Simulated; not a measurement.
# N₂ on a two-dimensional sheet of HfS₂ of the 1T type: a line through a two-coordinate scan, part 2 of 4

One line of a two-coordinate grid on N₂ on a two-dimensional sheet of HfS₂ of the 1T type (12 atoms of substrate and one adsorbate in a 2 × 2 cell): distance N13-N14 is varied, at height of the N2 axis above the plane of S5 = 1.76 Å.

DFT PBE+D3(BJ), scalar-relativistic, plane waves, PAW. Earlier steps stand in the parts before.

**5. Point (1.269 Å, 1.76 Å)**

input.yaml reads:

```yaml
crystal:
  lattice:
    - [7.2368771685, -1.0e-10, 0.0]
    - [-3.6184385842, 6.2673194721, 0.0]
    - [0.0, 0.0, 20.9110906671]
  atoms:
    - { symbol: Hf, position: [0.0, 0.0, 0.2608924336] }
    - { symbol: Hf, position: [0.0, 0.5, 0.2608924336] }
    - { symbol: Hf, position: [0.5, 0.0, 0.2608924336] }
    - { symbol: Hf, position: [0.5, 0.5, 0.2608924336] }
    - { symbol: S, position: [0.1666666667, 0.3333333333, 0.3304988141] }
    - { symbol: S, position: [0.1666666667, 0.8333333333, 0.3304988141] }
    - { symbol: S, position: [0.6666666667, 0.3333333333, 0.3304988141] }
    - { symbol: S, position: [0.6666666667, 0.8333333333, 0.3304988141] }
    - { symbol: S, position: [0.3333333333, 0.1666666667, 0.1912860531] }
    - { symbol: S, position: [0.3333333333, 0.6666666667, 0.1912860531] }
    - { symbol: S, position: [0.8333333333, 0.1666666667, 0.1912860531] }
    - { symbol: S, position: [0.8333333333, 0.6666666667, 0.1912860531] }
    - { symbol: "N", position: [0.2456573945, 0.6666666667, 0.4146646775] }
    - { symbol: "N", position: [0.4210092722, 0.6666666667, 0.4146646775] }
basis:
  ecutwfc: 420
kpoints:
  mp_grid: { grid: [6, 6, 1] }
hamiltonian:
  xc: pbe
  pseudopotentials: { kind: paw, paw: { folder: soft_1 } }
  dispersion: d3bj
scf:
  occupations: { method: gaussian, width: 0.05 }
output:
  forces: true
  eigenvalues: true
efield:
  axis: 3
  dipole_correction: true
  ramp_width: 0.04
```

Command:

```sh
> dft run input.yaml --threads 2 --pin off --max-ram 6144MiB --backend cpu --events-out ev --progress --plain --runs-dir out
```

The program printed:

```text
Warning: RAYON_NUM_THREADS=2 ignored (pool sized by the plan → 2); use --threads N
Engine: dft, aarch64-unknown-linux-gnu
Pseudopotentials: kind: paw
Pseudopotential: Hf, paw, valence charge 26, recommended cutoff 420 eV (normal), <dir>
Pseudopotential: S, paw, valence charge 6, recommended cutoff 420 eV (normal), <dir>
Pseudopotential: N, paw, valence charge 5, recommended cutoff 420 eV (normal), <dir>
Functional definition: PBE
  parameter kappa = 0.804
  parameter beta = 0.06672455060314922
  exchange = pbe_x(kappa = kappa, mu = beta*pi^2/3)
  correlation = pbe_c(beta = beta)
Crystal: 14 atoms, lattice volume = 948.440 Å³
Basis set: ecut = 420 eV, 18441 PW (Γ), exchange–correlation on 100×100×288 points (8 copies of the dense FFT grid, shifted against one another)
Bands: 98, of which v1, the nominal top of the filled ones, is band 81 counted from 1 (80 counted from 0)
Symmetry: 2 space group operations
Space group: Cm (ITA 8), of the structure as read, at distance tolerance 9.8e-5 Å
k-points: 13 of 36 (time reversal used)
Non-local potential: Hf, projectors of the file, l = 0: 3, l = 1: 2, l = 2: 2, l = 3: 3
Non-local potential: S, projectors of the file, l = 0: 2, l = 1: 2, l = 2: 1
Non-local potential: N, projectors of the file, l = 0: 2, l = 1: 2, l = 2: 1
PAW form: soft (Blöchl's): semilocal exchange-correlation on the pseudo side does not see the compensation charge
PAW one-centre angular grid: Hf, 590 points (default); XC on 64 Gauss nodes
PAW one-centre angular grid: S, 110 points (default); XC on 64 Gauss nodes
PAW one-centre angular grid: N, 110 points (default); XC on 64 Gauss nodes
Initial density: superposition of atomic densities (neutral atoms: chi_scale 0, normalization atom)
Initial wavefunctions: pseudopotential atomic-orbital guess
Functional: x = pbe(κ = 0.804, μ = 0.2195149727645171), c = pbe(β = 0.06672455060314922)
SCF iter   1: F=—  HF=-70896.359905 eV  |F-HF|=—  |Δ(HF+E_count)|=         —  Δρ=3.14e-2  dr2=1.29e1  ethr=3.10e-3  p=-0.000 e·Å  D=-1.33e-6 V/Å  ΔV_dip=0.00 eV  dr2_dipole=1.80e-3  V_vac-E_F(+/−)=6.85/6.85 eV  ⟨swp⟩=8.2  Hψ=5860  notcnv=0  defer=7
efield: sawtooth ramp at fractional position 0.7830 (placed from the atoms, in the widest stretch of the axis that holds none; the zero of the levels goes with the place), width 0.0400; the density the first Hamiltonian is built on has a dipole p = -0.000 e·Å; the dipole correction subtracts the counter field D = -1.33e-6 V/Å, which shifts the + side's vacuum level by +0.00 eV against the − side's; the planar-averaged density in the ramp window peaks in size at 3.8e-6 e/Å³
preconditioner: auto → Resta (q_TF=auto, 2.032 Å⁻¹)  ε∞=2.5  [insulator: Δε(μ)=1.813 eV  Ē_g=11.333 eV  σ=0.050 eV  W_gap=1.00  n_scr=138 (ndim 8)  ℏωp=13.7 eV  f_vac=0.672  D(μ)=0.00/eV (n_scr^D=0)  ε∞_Penn≈2.5  vacuum switching on, ρ_ref=9.3e-3 e/Å³]
SCF iter   2: F=—  HF=-70892.827157 eV  |F-HF|=—  |Δ(HF+E_count)|=    3.53e0  Δρ=1.24e-2  dr2=1.54e0  ethr=3.10e-3  p=-0.041 e·Å  D=-7.88e-3 V/Å  ΔV_dip=0.16 eV  dr2_dipole=3.39e-3  V_vac-E_F(+/−)=6.60/6.43 eV  ⟨swp⟩=3.0  Hψ=2413  notcnv=0  defer=159
SCF iter   3: F=—  HF=-70892.585280 eV  |F-HF|=—  |Δ(HF+E_count)|=   2.42e-1  Δρ=6.22e-3  dr2=3.08e-1  ethr=9.52e-4  p=0.002 e·Å  D=3.54e-4 V/Å  ΔV_dip=-0.01 eV  dr2_dipole=5.61e-3  V_vac-E_F(+/−)=6.04/6.05 eV  ⟨swp⟩=3.2  Hψ=2089  notcnv=0  defer=157
SCF iter   4: F=—  HF=-70892.571310 eV  |F-HF|=—  |Δ(HF+E_count)|=   1.40e-2  Δρ=2.54e-3  dr2=7.13e-2  ethr=1.90e-4  p=-0.058 e·Å  D=-1.12e-2 V/Å  ΔV_dip=0.23 eV  dr2_dipole=1.02e-2  V_vac-E_F(+/−)=6.07/5.84 eV  ⟨swp⟩=3.3  Hψ=2535  notcnv=0  defer=151
SCF iter   5: F=—  HF=-70892.583003 eV  |F-HF|=—  |Δ(HF+E_count)|=   1.17e-2  Δρ=1.36e-3  dr2=9.86e-2  ethr=4.40e-5  p=0.027 e·Å  D=5.22e-3 V/Å  ΔV_dip=-0.11 eV  dr2_dipole=2.38e-2  V_vac-E_F(+/−)=5.86/5.96 eV  ⟨swp⟩=4.2  Hψ=2597  notcnv=0  defer=151
SCF iter   6: F=—  HF=-70892.570728 eV  |F-HF|=—  |Δ(HF+E_count)|=   1.23e-2  Δρ=2.27e-4  dr2=5.75e-4  ethr=4.40e-5  p=-0.026 e·Å  D=-5.00e-3 V/Å  ΔV_dip=0.10 eV  dr2_dipole=1.32e-5  V_vac-E_F(+/−)=5.93/5.83 eV  ⟨swp⟩=2.8  Hψ=1637  notcnv=0  defer=149
SCF iter   7: F=—  HF=-70892.570823 eV  |F-HF|=—  |Δ(HF+E_count)|=   9.54e-5  Δρ=1.34e-4  dr2=1.11e-4  ethr=3.55e-7  p=-0.025 e·Å  D=-4.77e-3 V/Å  ΔV_dip=0.10 eV  dr2_dipole=1.04e-6  V_vac-E_F(+/−)=5.92/5.82 eV  ⟨swp⟩=3.5  Hψ=2903  notcnv=0  defer=149
SCF iter   8: F=—  HF=-70892.570871 eV  |F-HF|=—  |Δ(HF+E_count)|=   4.79e-5  Δρ=4.13e-5  dr2=1.32e-5  ethr=6.82e-8  p=-0.025 e·Å  D=-4.73e-3 V/Å  ΔV_dip=0.10 eV  dr2_dipole=1.61e-8  V_vac-E_F(+/−)=5.92/5.82 eV  ⟨swp⟩=2.0  Hψ=2152  notcnv=0  defer=149
SCF iter   9: F=—  HF=-70892.570738 eV  |F-HF|=—  |Δ(HF+E_count)|=   1.33e-4  Δρ=1.74e-5  dr2=5.10e-6  ethr=8.18e-9  p=-0.025 e·Å  D=-4.74e-3 V/Å  ΔV_dip=0.10 eV  dr2_dipole=8.68e-9  V_vac-E_F(+/−)=5.92/5.82 eV  ⟨swp⟩=2.0  Hψ=2195  notcnv=0  defer=149
SCF iter  10: F=—  HF=-70892.570738 eV  |F-HF|=—  |Δ(HF+E_count)|=   7.12e-7  Δρ=6.03e-6  dr2=5.24e-7  ethr=3.15e-9  p=-0.025 e·Å  D=-4.75e-3 V/Å  ΔV_dip=0.10 eV  dr2_dipole=8.83e-10  V_vac-E_F(+/−)=5.92/5.82 eV  ⟨swp⟩=2.0  Hψ=2178  notcnv=0  defer=149
SCF iter  11: F=-70892.570738 eV  HF=-70892.570738 eV  |F-HF|=3.46e-9  |Δ(HF+E_count)|=   5.24e-8  Δρ=1.52e-6  dr2=2.99e-8  ethr=6.17e-11  p=-0.025 e·Å  D=-4.76e-3 V/Å  ΔV_dip=0.10 eV  dr2_dipole=2.63e-9  V_vac-E_F(+/−)=5.92/5.82 eV  ⟨swp⟩=18.4  Hψ=8404  notcnv=0
SCF 1 converged in 11 iterations: F = -70892.570738 eV  dr2 = 2.99e-8
SCF converged after 11 iterations
Free energy (F): -70892.570738 eV
Harris-Foulkes:  -70892.570738 eV  (|F-HF|=3.46e-9)
Internal energy: -70892.570738 eV  (E = F + TS)
E sigma→0 (E₀):  -70892.570738 eV
Fermi energy:    -1.475803 eV
Dipole field:    D = -0.004725 V/Å  (p = -0.024766 e·Å, saw-weighted, corrected)
Work function:   Φ+ = 5.9153 eV   Φ− = 5.8165 eV
Levels:          The Fermi level and band energies are counted from a zero that moves with the ramp; work functions are not
--- Per-component energies (eV) ---
  E_band       = -2599.402878
  E_kinetic    = 2707.167111
  E_local      = -150555.606869  (includes V_loc(G=0)·N_el)
  E_nonlocal   = 593.129912
  E_hartree    = 73415.933674
  E_xc         = -1889.659047
  E_vxc        = -1822.128747  (∫ρ·V_xc dr)
  E_paw        = -35912.926772  (= ΣΔE_a)
  E_vpaw       = -353.308997  (= ΣTr[D̂ρ^β])
  E_aug_tail   = 0.001883  (compensation charges beyond the density's cutoff)
  E_efield     = 0.000059  (sawtooth field / dipole correction)
  E_vefield    = -0.521548  (∫n·V_field dr)
  E_ewald      = 40752.411791
  E_disp       = -3.022479  (pairwise vdW)
  E_smearing   = -0.000000  (= −TS)
  E_closure    = -0.000000  (closes the sum)
  Σ components = -70892.570738   (vs F -70892.570738, Δ=0.00e0)
--- Forces (eV/Å), atoms counted from 1 ---
  atom   1  Hf     0.00000000     0.09444041    -0.12355449
  atom   2  Hf    -0.04576660    -0.13935420    -0.29845287
  atom   3  Hf    -0.00000000    -0.09233519     0.00875188
  atom   4  Hf     0.04576660    -0.13935420    -0.29845287
  atom   5  S     -0.00000000    -0.58745123    -0.57456950
  atom   6  S     -0.28412656     0.50862100    -0.91699966
  atom   7  S      0.00000000     0.01783712     0.05119713
  atom   8  S      0.28412656     0.50862100    -0.91699966
  atom   9  S     -0.04180813     0.09571193    -0.04825812
  atom  10  S      0.00000000     0.01735457     0.04931983
  atom  11  S      0.04180813     0.09571193    -0.04825812
  atom  12  S     -0.00000000    -0.00544333     0.08148146
  atom  13  N     11.94316844    -0.18717954     1.51736152
  atom  14  N    -11.94316844    -0.18717954     1.51736152
  max |Σ_I F_I| component: 7.20e-5 eV/Å
--- Band table (eV; the first three rows and the last of 13) ---
  k-point 0: bands = ["-63.9687", "-63.9651", "-63.9216", "-63.8969", "-32.7039", "-32.6908", "-32.6713", "-32.6121", "-32.5838", "-32.5626", "-32.5441", "-32.5366", "-32.5280", "-32.5152", "-32.4834", "-32.4628", "-21.2688", "-14.9506", "-14.0995", "-14.0943", "-14.0262", "-14.0146", "-13.9079", "-13.8988", "-13.8926", "-13.8888", "-13.8839", "-13.8815", "-13.8805", "-13.8790", "-13.8768", "-13.8747", "-13.8677", "-13.8591", "-13.8520", "-13.8464", "-13.8394", "-13.8387", "-13.8368", "-13.8356", "-13.8320", "-13.8266", "-13.8252", "-13.8169", "-13.8159", "-13.8128", "-13.8038", "-13.8014", "-13.7892", "-13.3336", "-13.2114", "-13.1578", "-13.1244", "-10.3365", "-7.6049", "-6.8580", "-6.8330", "-6.6249", "-6.3791", "-5.8117", "-5.4693", "-5.0372", "-4.9565", "-4.7100", "-4.6681", "-4.6221", "-4.4892", "-4.4748", "-4.4470", "-4.3585", "-4.2961", "-4.0667", "-3.4273", "-3.2841", "-3.1673", "-3.1420", "-3.1091", "-3.0165", "-2.3736", "-2.1038", "-1.9743", "-0.9773", "-0.8213", "-0.7150", "0.0153", "0.0443", "0.7701", "0.8942", "1.2571", "2.1525", "2.1687", "2.1726", "2.2458", "2.2482", "2.2655", "3.3867", "3.6522", "3.7606"]
  k-point 1: bands = ["-63.9687", "-63.9651", "-63.9216", "-63.8970", "-32.6976", "-32.6783", "-32.6625", "-32.6104", "-32.5838", "-32.5640", "-32.5464", "-32.5417", "-32.5312", "-32.5195", "-32.4959", "-32.4645", "-21.2687", "-14.8752", "-14.1004", "-14.0897", "-14.0446", "-14.0174", "-13.9318", "-13.9205", "-13.8987", "-13.8928", "-13.8893", "-13.8838", "-13.8811", "-13.8804", "-13.8795", "-13.8787", "-13.8766", "-13.8746", "-13.8677", "-13.8512", "-13.8501", "-13.8389", "-13.8374", "-13.8327", "-13.8254", "-13.8212", "-13.8166", "-13.8136", "-13.8066", "-13.8017", "-13.7871", "-13.7608", "-13.7062", "-13.3466", "-13.2432", "-13.2393", "-13.1667", "-10.3362", "-7.5288", "-6.6963", "-6.6958", "-6.5799", "-6.3242", "-5.7931", "-5.4417", "-5.1573", "-5.0703", "-4.9201", "-4.6264", "-4.6024", "-4.4530", "-4.4302", "-4.4258", "-4.3221", "-4.2589", "-4.0294", "-3.5224", "-3.3852", "-3.3751", "-3.2587", "-3.1317", "-3.0496", "-2.5768", "-2.2947", "-2.1949", "-0.6822", "-0.6810", "-0.4976", "0.0744", "0.2578", "0.9041", "0.9336", "1.2492", "1.9909", "2.0070", "2.0682", "2.1896", "2.1924", "2.2339", "3.2267", "3.6137", "3.7105"]
  k-point 2: bands = ["-63.9686", "-63.9651", "-63.9217", "-63.8970", "-32.6835", "-32.6449", "-32.6385", "-32.6064", "-32.5841", "-32.5701", "-32.5676", "-32.5428", "-32.5386", "-32.5353", "-32.5182", "-32.4681", "-21.2687", "-14.6688", "-14.1546", "-14.1021", "-14.0618", "-14.0219", "-13.9768", "-13.9533", "-13.9139", "-13.8984", "-13.8928", "-13.8888", "-13.8836", "-13.8808", "-13.8800", "-13.8780", "-13.8763", "-13.8742", "-13.8676", "-13.8513", "-13.8401", "-13.8392", "-13.8377", "-13.8333", "-13.8254", "-13.8203", "-13.8169", "-13.8143", "-13.8057", "-13.8019", "-13.7368", "-13.7010", "-13.5752", "-13.4078", "-13.3519", "-13.3200", "-13.2741", "-10.3356", "-7.3898", "-6.5680", "-6.3375", "-6.3342", "-5.9968", "-5.7459", "-5.3775", "-5.3425", "-5.2001", "-5.1407", "-4.7597", "-4.5267", "-4.5169", "-4.5075", "-4.4086", "-4.2918", "-4.1743", "-4.0968", "-4.0173", "-3.8856", "-3.4216", "-3.3805", "-3.2066", "-3.1149", "-2.7906", "-2.6631", "-2.1307", "-0.5557", "-0.1232", "-0.0764", "0.1252", "0.7342", "0.9364", "1.2199", "1.3070", "1.5240", "1.6011", "1.8052", "1.9826", "2.1504", "2.2017", "2.9165", "3.4424", "3.5239"]
  k-point 12: bands = ["-63.9669", "-63.9668", "-63.9215", "-63.8971", "-32.6558", "-32.6420", "-32.6232", "-32.6089", "-32.5986", "-32.5944", "-32.5642", "-32.5440", "-32.5324", "-32.5243", "-32.5112", "-32.5003", "-21.2686", "-14.5062", "-14.2678", "-14.0929", "-14.0533", "-14.0085", "-13.9960", "-13.9669", "-13.9465", "-13.8957", "-13.8955", "-13.8827", "-13.8819", "-13.8814", "-13.8811", "-13.8798", "-13.8797", "-13.8527", "-13.8492", "-13.8449", "-13.8415", "-13.8388", "-13.8368", "-13.8353", "-13.8307", "-13.8256", "-13.8151", "-13.8115", "-13.8110", "-13.8017", "-13.7463", "-13.6379", "-13.5410", "-13.4691", "-13.3944", "-13.3752", "-13.2881", "-10.3713", "-7.2489", "-6.5726", "-6.0729", "-5.9340", "-5.8340", "-5.6446", "-5.5005", "-5.3873", "-5.3309", "-5.2372", "-5.0101", "-4.9030", "-4.6314", "-4.5523", "-4.3532", "-4.2987", "-4.1360", "-4.0548", "-3.9776", "-3.8533", "-3.6721", "-3.3679", "-3.2482", "-3.0592", "-2.8966", "-2.7086", "-2.4078", "-0.3160", "-0.0089", "0.1842", "0.5624", "0.7146", "0.9490", "1.0422", "1.1772", "1.3646", "1.5508", "1.7482", "1.9627", "2.0892", "2.2721", "3.0589", "3.1608", "3.3120"]
```

Wall time 2.5 min (2 threads of Arm Neoverse N1, shared host); peak memory 1.7 GiB.

This gives gap on the mesh 1.00 eV; ionisation potential 6.41 eV (top face), 6.32 eV (bottom face); electron affinity 5.42 eV (top face), 5.32 eV (bottom face); dipole along +c -0.025 e·Å per cell.

**6. The run at (1.531 Å, 1.76 Å)**

Changes to input.yaml since step 5:

```diff
@@ -18,4 +18,4 @@
     - { symbol: S, position: [0.8333333333, 0.6666666667, 0.1912860531] }
-    - { symbol: "N", position: [0.2456573945, 0.6666666667, 0.4146646775] }
-    - { symbol: "N", position: [0.4210092722, 0.6666666667, 0.4146646775] }
+    - { symbol: "N", position: [0.227555664, 0.6666666667, 0.4146646775] }
+    - { symbol: "N", position: [0.4391110026, 0.6666666667, 0.4146646775] }
 basis:
```

Command:

```sh
> dft run input.yaml --threads 2 --pin off --max-ram 6144MiB --backend cpu --events-out ev --progress --plain --runs-dir out
```

The program printed, shortened:

```text
[...]
SCF converged after 12 iterations
Free energy (F): -70889.106083 eV
[...]
E sigma→0 (E₀):  -70889.106083 eV
Fermi energy:    -1.606442 eV
Dipole field:    D = -0.022389 V/Å  (p = -0.117352 e·Å, saw-weighted, corrected)
Work function:   Φ+ = 6.2753 eV   Φ− = 5.8071 eV
Levels:          The Fermi level and band energies are counted from a zero that moves with the ramp; work functions are not
[...]
  atom   2  Hf    -0.02280208    -0.25849888    -0.33674000
  atom   3  Hf    -0.00000000    -0.15226349     0.09441456
  atom   4  Hf     0.02280208    -0.25849888    -0.33674000
  atom   5  S     -0.00000000    -0.48940283    -0.48404290
  atom   6  S      0.14454870     0.33308289    -0.50579935
  atom   7  S      0.00000000     0.02532434     0.04021267
  atom   8  S     -0.14454870     0.33308289    -0.50579935
[...]
--- Band table (eV; the first three rows and the last of 13) ---
[...]
```

Run time: 2.6 min. Hardware: 2 threads of Arm Neoverse N1, shared host; peak memory 1.7 GiB.

This gives gap on the mesh 0.59 eV (a mesh can miss band crossings, so it may be none); dipole along +c -0.117 e·Å per cell.

(Continued in part 3 of 4.)
